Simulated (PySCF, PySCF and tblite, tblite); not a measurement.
# 2-amino-1-dimethylaminopropane (C₅H₁₄N₂): a path driven as pyramidal inversion, and NMR exchange, part 2 of 2

PySCF and tblite. Atoms count from 0.

### 7 Shieldings, saddle of leg 1: PBE0/pcSseg-1 in dimethylsulfoxide

The job: settings as JSON, then the geometry in Å.

```
{"job": {"kind": "nmr", "xc": "PBE0", "basis": "pcSseg-1", "solvent": "dimethylsulfoxide", "pop": false}, "charge": 0, "multiplicity": 1}
C      2.477153     0.925374    -0.323696
C      1.182406     0.448611     0.325206
N      1.439792    -0.772527     1.071956
C      0.068091     0.280406    -0.743196
N     -1.179232    -0.153055    -0.190242
C     -1.656226    -1.496424    -0.311675
C     -2.044361     0.776254     0.471805
H      2.333339     1.892423    -0.798436
H      3.254271     1.012414     0.430244
H      2.806219     0.212689    -1.077853
H      0.848148     1.194281     1.056534
H      1.770848    -1.497138     0.441374
H      0.574514    -1.101511     1.486950
H      0.400475    -0.456309    -1.481538
H     -0.063863     1.238297    -1.265492
H     -2.613045    -1.530332    -0.854449
H     -0.935591    -2.103279    -0.855753
H     -1.821189    -1.958230     0.672938
H     -1.643466     1.782795     0.377033
H     -2.149894     0.546732     1.541995
H     -3.048387     0.758529     0.026297
```

The log of the run:

```text
coarse grid: 16240 points
cycle   1  E = -307.9454122616  dE =  6.067e-01  |g| = 4.457e-01  |ddm| = 3.812e+00
cycle   2  E = -307.9377715929  dE =  7.641e-03  |g| = 5.013e-01  |ddm| = 8.814e-01
cycle   3  E = -307.9964327170  dE = -5.866e-02  |g| = 4.659e-02  |ddm| = 4.724e-01
cycle   4  E = -307.9967336491  dE = -3.009e-04  |g| = 2.502e-02  |ddm| = 4.753e-02
cycle   5  E = -307.9968614548  dE = -1.278e-04  |g| = 3.969e-03  |ddm| = 2.162e-02
cycle   6  E = -307.9968642444  dE = -2.790e-06  |g| = 1.468e-03  |ddm| = 4.388e-03
final grid: 153232 points
cycle   7  E = -308.0356595196  dE = -5.059e-05  |g| = 1.002e-02  |ddm| = 3.205e-02
cycle   8  E = -308.0356534235  dE =  6.096e-06  |g| = 1.134e-02  |ddm| = 1.932e-02
cycle   9  E = -308.0356846714  dE = -3.125e-05  |g| = 6.569e-04  |ddm| = 9.898e-03
cycle  10  E = -308.0356847527  dE = -8.135e-08  |g| = 2.212e-04  |ddm| = 5.774e-04
cycle  11  E = -308.0356847627  dE = -9.954e-09  |g| = 4.070e-05  |ddm| = 1.821e-04
cycle  12  E = -308.0356847630  dE = -2.935e-10  |g| = 1.748e-05  |ddm| = 5.152e-05
converged SCF energy = -308.0356847630

GIAO shielding tensors (ppm)
atom      isotropic    diamagn.    paramagn.     s11        s22        s33       span
  0 C      166.772     247.449     -80.677    151.782    158.209    190.325     38.543
  1 C      133.770     246.943    -113.173    115.976    138.502    146.832     30.856
  2 N      223.563     320.727     -97.164    186.300    231.270    253.118     66.818
  3 C      114.078     247.408    -133.330     93.573    102.988    145.675     52.102
  4 N      262.259     331.525     -69.265    188.006    289.405    309.366    121.360
  5 C      140.787     245.220    -104.433    114.592    121.228    186.541     71.949
  6 C      146.022     245.631     -99.609    122.485    127.229    188.352     65.867
  7 H       30.740      29.826       0.914     26.058     28.610     37.551     11.493
  8 H       30.579      28.790       1.789     26.472     27.878     37.385     10.913
  9 H       31.144      30.522       0.622     27.446     29.582     36.403      8.958
 10 H       29.250      33.538      -4.288     26.330     28.117     33.302      6.971
 11 H       31.774      34.342      -2.568     26.514     28.380     40.429     13.915
 12 H       30.143      35.186      -5.043     23.247     28.438     38.744     15.497
 13 H       29.637      33.954      -4.317     24.655     30.433     33.823      9.168
 14 H       28.619      33.423      -4.804     22.912     30.434     32.512      9.600
 15 H       28.792      29.209      -0.416     23.665     26.327     36.385     12.719
 16 H       28.940      31.337      -2.397     24.914     27.407     34.498      9.584
 17 H       28.619      30.472      -1.853     23.340     26.851     35.665     12.325
 18 H       29.131      31.209      -2.078     24.880     27.498     35.017     10.137
 19 H       28.913      30.594      -1.681     23.550     27.158     36.031     12.481
 20 H       29.041      29.276      -0.235     24.408     26.299     36.417     12.009
```

Run time: 27 s. Hardware: 1 thread of Arm Neoverse V1, shared host; peak memory 1.1 GiB.

In short: HOMO -5.18 eV, LUMO 1.40 eV; dipole 1.79 D.

### 8 Shieldings, end: PBE0/pcSseg-1 in dimethylsulfoxide

The job: settings as JSON, then the geometry in Å.

```
{"job": {"kind": "nmr", "xc": "PBE0", "basis": "pcSseg-1", "solvent": "dimethylsulfoxide", "pop": false}, "charge": 0, "multiplicity": 1}
C      2.211670     1.071607    -0.045923
C      1.060622     0.105472     0.225058
N      1.632674    -1.195654     0.541164
C      0.068355     0.097884    -0.971942
N     -1.340638    -0.076148    -0.674812
C     -1.668661    -1.326514    -0.027980
C     -1.943119     1.051543    -0.000144
H      1.847995     2.092934    -0.121107
H      2.934035     1.011557     0.763595
H      2.711919     0.808078    -0.975945
H      0.529964     0.438237     1.124671
H      2.160752    -1.543764    -0.252876
H      0.908432    -1.871971     0.751952
H      0.356707    -0.705150    -1.660894
H      0.156637     1.042312    -1.515189
H     -2.751903    -1.453048    -0.045316
H     -1.219748    -2.147915    -0.585667
H     -1.338551    -1.379792     1.021588
H     -1.698236     1.964365    -0.540477
H     -1.621157     1.165777     1.046372
H     -3.025750     0.922978    -0.008663
```

The log of the run:

```text
coarse grid: 16240 points
cycle   1  E = -307.9480274511  dE =  5.759e-01  |g| = 4.509e-01  |ddm| = 3.776e+00
cycle   2  E = -307.9441741428  dE =  3.853e-03  |g| = 4.883e-01  |ddm| = 8.565e-01
cycle   3  E = -307.9994751041  dE = -5.530e-02  |g| = 4.846e-02  |ddm| = 4.336e-01
cycle   4  E = -307.9998272345  dE = -3.521e-04  |g| = 2.219e-02  |ddm| = 4.300e-02
cycle   5  E = -307.9999263264  dE = -9.909e-05  |g| = 5.016e-03  |ddm| = 1.864e-02
cycle   6  E = -307.9999314246  dE = -5.098e-06  |g| = 1.145e-03  |ddm| = 5.001e-03
final grid: 153232 points
cycle   7  E = -308.0388012250  dE = -5.994e-05  |g| = 1.028e-02  |ddm| = 3.809e-02
cycle   8  E = -308.0387955459  dE =  5.679e-06  |g| = 1.148e-02  |ddm| = 1.894e-02
cycle   9  E = -308.0388277100  dE = -3.216e-05  |g| = 5.302e-04  |ddm| = 9.597e-03
cycle  10  E = -308.0388277586  dE = -4.852e-08  |g| = 2.501e-04  |ddm| = 6.126e-04
cycle  11  E = -308.0388277724  dE = -1.385e-08  |g| = 4.501e-05  |ddm| = 2.414e-04
cycle  12  E = -308.0388277728  dE = -3.736e-10  |g| = 1.692e-05  |ddm| = 4.897e-05
converged SCF energy = -308.0388277728

GIAO shielding tensors (ppm)
atom      isotropic    diamagn.    paramagn.     s11        s22        s33       span
  0 C      161.992     247.430     -85.437    135.407    163.109    187.461     52.054
  1 C      145.063     246.822    -101.758    125.370    141.948    167.872     42.502
  2 N      207.033     319.436    -112.404    177.975    203.726    239.396     61.421
  3 C      113.257     248.208    -134.951     93.188    109.616    136.967     43.778
  4 N      234.080     324.241     -90.161    192.813    252.745    256.682     63.870
  5 C      142.730     248.788    -106.059    121.365    125.211    181.612     60.248
  6 C      142.839     247.954    -105.114    117.115    125.382    186.021     68.906
  7 H       30.706      30.495       0.211     26.068     28.871     37.180     11.112
  8 H       30.689      29.353       1.335     26.657     28.095     37.314     10.657
  9 H       30.801      30.555       0.246     27.515     29.066     35.822      8.307
 10 H       28.467      33.479      -5.013     25.304     28.137     31.959      6.655
 11 H       31.087      33.501      -2.413     25.828     28.609     38.825     12.997
 12 H       30.490      34.084      -3.594     23.014     29.576     38.879     15.865
 13 H       29.014      33.765      -4.751     24.670     29.868     32.505      7.835
 14 H       28.779      34.005      -5.226     23.502     31.146     31.688      8.185
 15 H       29.145      30.043      -0.898     24.682     26.704     36.050     11.367
 16 H       29.054      31.443      -2.389     25.437     26.735     34.991      9.554
 17 H       29.246      32.124      -2.877     24.812     28.724     34.202      9.390
 18 H       29.438      30.939      -1.502     25.472     26.766     36.074     10.602
 19 H       29.290      31.505      -2.215     25.073     28.379     34.417      9.345
 20 H       29.241      29.844      -0.603     24.923     26.586     36.215     11.292
```

It took 27 s on 1 thread of Arm Neoverse V1, shared host; peak memory 1.1 GiB.

In short: HOMO -5.70 eV, LUMO 1.48 eV; dipole 0.88 D.

### 9 Barriers, rates and exchange

The job: settings as JSON, then the geometry in Å.

```
{"job": {"smiles": "CC(N)CN(C)C", "charge": 0, "mult": 1, "motion": "inversion", "what": "nitrogen", "atoms": [4], "drives": [{"terms": [["t", [6, 3, 5, 4], 0.3333333333333333], ["t", [3, 5, 6, 4], 0.3333333333333333], ["t", [5, 6, 3, 4], 0.3333333333333333]], "neg": true, "n": 8}], "study": "path", "level": {"kind": "nmr", "xc": "PBE0", "basis": "pcSseg-1", "solvent": "dimethylsulfoxide"}, "fields": [360, 700, 900], "first": 1, "seed": 457, "kind": "path"}, "charge": 0, "multiplicity": 1}
C      2.406896     0.953758    -0.630545
C      1.187265     0.581013     0.206795
N      1.580125    -0.356130     1.246276
C      0.068861     0.023757    -0.697612
N     -1.039185    -0.502838     0.085186
C     -1.847915    -1.425787    -0.684454
C     -1.861459     0.548523     0.649045
H      2.152070     1.719379    -1.358867
H      3.192185     1.329440     0.019120
H      2.784892     0.081011    -1.159881
H      0.827649     1.482084     0.717134
H      1.980830    -1.186266     0.818622
H      0.748538    -0.654236     1.747126
H      0.485963    -0.804592    -1.278471
H     -0.261822     0.802297    -1.407437
H     -2.326016    -0.950797    -1.555676
H     -1.225212    -2.247952    -1.035021
H     -2.627758    -1.833415    -0.042192
H     -1.255080     1.189283     1.285184
H     -2.641969     0.097418     1.260608
H     -2.337779     1.170992    -0.125553
```

The log of the run:

```text
stationary points (kcal/mol above the start)
  n  kind          group   xTB      DFT    lowest mode
  0  minimum      C1       0.00     0.00      54.6
  1  saddle       C1       5.84     6.19    -250.0
  2  minimum      C1       1.83     4.02      44.2

GFN2-xTB energies: T/K, barrier G, reaction G (kcal/mol), k forward, k back (1/s)
 150.00     4.60     1.97   6.23e+05   4.61e+08
 200.00     4.54     1.99   4.51e+07   6.74e+09
 250.00     4.50     2.01   6.02e+08   3.45e+10
 298.15     4.48     2.03   3.24e+09   9.97e+10
 350.00     4.47     2.05   1.19e+10   2.26e+11
 400.00     4.47     2.07   3.02e+10   4.06e+11
 500.00     4.51     2.10   1.11e+11   9.16e+11

PBE0/pcSseg-1 + D3(BJ), IEF-PCM dimethylsulfoxide energies: T/K, barrier G, reaction G (kcal/mol), k forward, k back (1/s)
 150.00     4.95     4.16   1.92e+05   2.21e+11
 200.00     4.90     4.18   1.86e+07    6.9e+11
 250.00     4.86     4.20   2.97e+08    1.4e+12
 298.15     4.83     4.22   1.79e+09   2.22e+12
 350.00     4.82     4.24   7.16e+09   3.18e+12
 400.00     4.82     4.26   1.94e+10   4.11e+12
 500.00     4.86     4.29    7.8e+10   5.83e+12
```

Barriers by level (kcal/mol; entropies in cal/(mol K)). Zero-point and thermal terms come from xTB in every row. ΔG‡ leaves symmetry out; the rate counts one path; effective ΔG‡, where given, is the barrier that would give that rate by Eyring's equation alone:

| level | ΔE‡ | with zero-point | ΔH‡ | ΔS‡ | ΔG‡ (298 K) | ΔE of reaction | k at 298 K (1/s) | effective ΔG‡ |
| --- | --- | --- | --- | --- | --- | --- | --- | --- |
| GFN2-xTB | 5.84 | 4.75 | 4.77 | 1.0 | 4.48 | 1.83 | 3.2e+09 | 4.48 |
| PBE0/pcSseg-1 + D3(BJ), IEF-PCM dimethylsulfoxide | 6.19 | 5.10 | 5.12 | 1.0 | 4.83 | 4.02 | 1.8e+09 | 4.83 |

Sites that the driver pairs across this motion, and where their lines would merge (no couplings; faster rotations or exchange between molecules can average them sooner):

| nucleus | sites: shielding (ppm) | proton frequency (MHz) | spread (Hz) | coalescence (K) | lines at 298 K |
| --- | --- | --- | --- | --- | --- |
| ¹⁵N | N2: 223.5; N2 (end): 207.0 | 900 | 1499 | not given | – |
| ¹³C | C1: 139.3; C1 (end): 145.1 | 900 | 1315 | not given | – |
| ¹³C | C5: 137.2; C5 (end): 142.7 | 900 | 1255 | not given | – |
| ¹H | H14: 29.69; H14 (end): 28.78 | 900 | 819 | not given | – |
| ¹H | H12: 29.58; H12 (end): 30.49 | 900 | 818 | not given | – |
| ¹H | H13: 29.87; H13 (end): 29.01 | 900 | 770 | not given | – |
| ¹³C | C0: 165.1; C0 (end): 162.0 | 900 | 702 | not given | – |
| ¹H | H11: 31.78; H11 (end): 31.09 | 900 | 624 | not given | – |

A dash: the driver gave no coalescence for this row (it judged the minor form too scarce).

Rows that set an atom against itself at the end compare its shielding in the two forms.

### 10 What came out

What follows sums up all 2 parts.

| quantity | value |
| --- | --- |
| barrier (PBE0/pcSseg-1 + D3(BJ), IEF-PCM dimethylsulfoxide) | ΔE‡ 6.2, ΔG‡(298 K) 4.8 kcal/mol |
| barrier (GFN2-xTB) | ΔE‡ 5.8 kcal/mol |
| rate at 298 K | 1.8e+09 s⁻¹ |
| end of the path | 4.0 kcal/mol from the start |

In words: The barrier is 6.2 kcal/mol at the DFT level (xTB: 5.8); with thermal terms and the count of paths the DFT value gives a rate of 1.8e+09 s⁻¹ at 298 K. An error of 1.4 kcal/mol changes that rate tenfold.
